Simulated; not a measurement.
# OsO2: the cost of one run

Method: DFT PBE, scalar-relativistic, plane waves, PAW.

### 1 The structure to begin with

The structure is cubic, space group Fm-3m (No. 225). The conventional cell has a = 4.949 Å, b = 4.949 Å, c = 4.949 Å, α = 90.00°, β = 90.00°, γ = 90.00°. Around Os (site symmetry m-3m) lie 8 O at 2.14 Å. O (site symmetry -43m) is surrounded by 4 Os at 2.14 Å.

Coordinates:

```xyz
3
Lattice="0.0000 2.4744 2.4744 2.4744 0.0000 2.4744 2.4744 2.4744 0.0000" Properties=species:S:1:pos:R:3 pbc="T T T"
Os    0.0000    0.0000    0.0000
O     1.2372    1.2372    1.2372
O     3.7116    3.7116    3.7116
```

A structure generator made this guess: species swapped into a database cell of Sb2Au (Fm-3m, No. 225), with O on the Sb sites and Os on the Au sites. Lengths come from tabulated atomic sizes and are only a guess.

### 2 A first look at the guess

Contents of input.yaml:

```yaml
crystal:
  lattice:
    - [0.0, 2.47440801, 2.47440801]
    - [2.47440801, 0.0, 2.47440801]
    - [2.47440801, 2.47440801, 0.0]
  atoms:
    - { symbol: Os, position: [0.0, 0.0, 0.0], spin: 1.0 }
    - { symbol: O, position: [0.25, 0.25, 0.25] }
    - { symbol: O, position: [0.75, 0.75, 0.75] }
basis:
  ecutwfc: 420
kpoints:
  mp_grid: { grid: [6, 6, 6] }
hamiltonian:
  xc: pbe
scf:
  occupations: { method: gaussian, width: 0.1 }
  lower_state_search: "off"
output:
  forces: true
  stress: true
  eigenvalues: true
  populations: true
magnetization:
  spin_polarized: true
```

Launch:

```bash
dft run input.yaml --threads 1 --pin off --max-ram 2048MiB --backend cpu --events-out ev --progress --plain --runs-dir out
```

What time and memory should one allow on 1 thread of Arm Neoverse N1, shared host?

About 3.3 s, with a peak of 0.27 GiB.
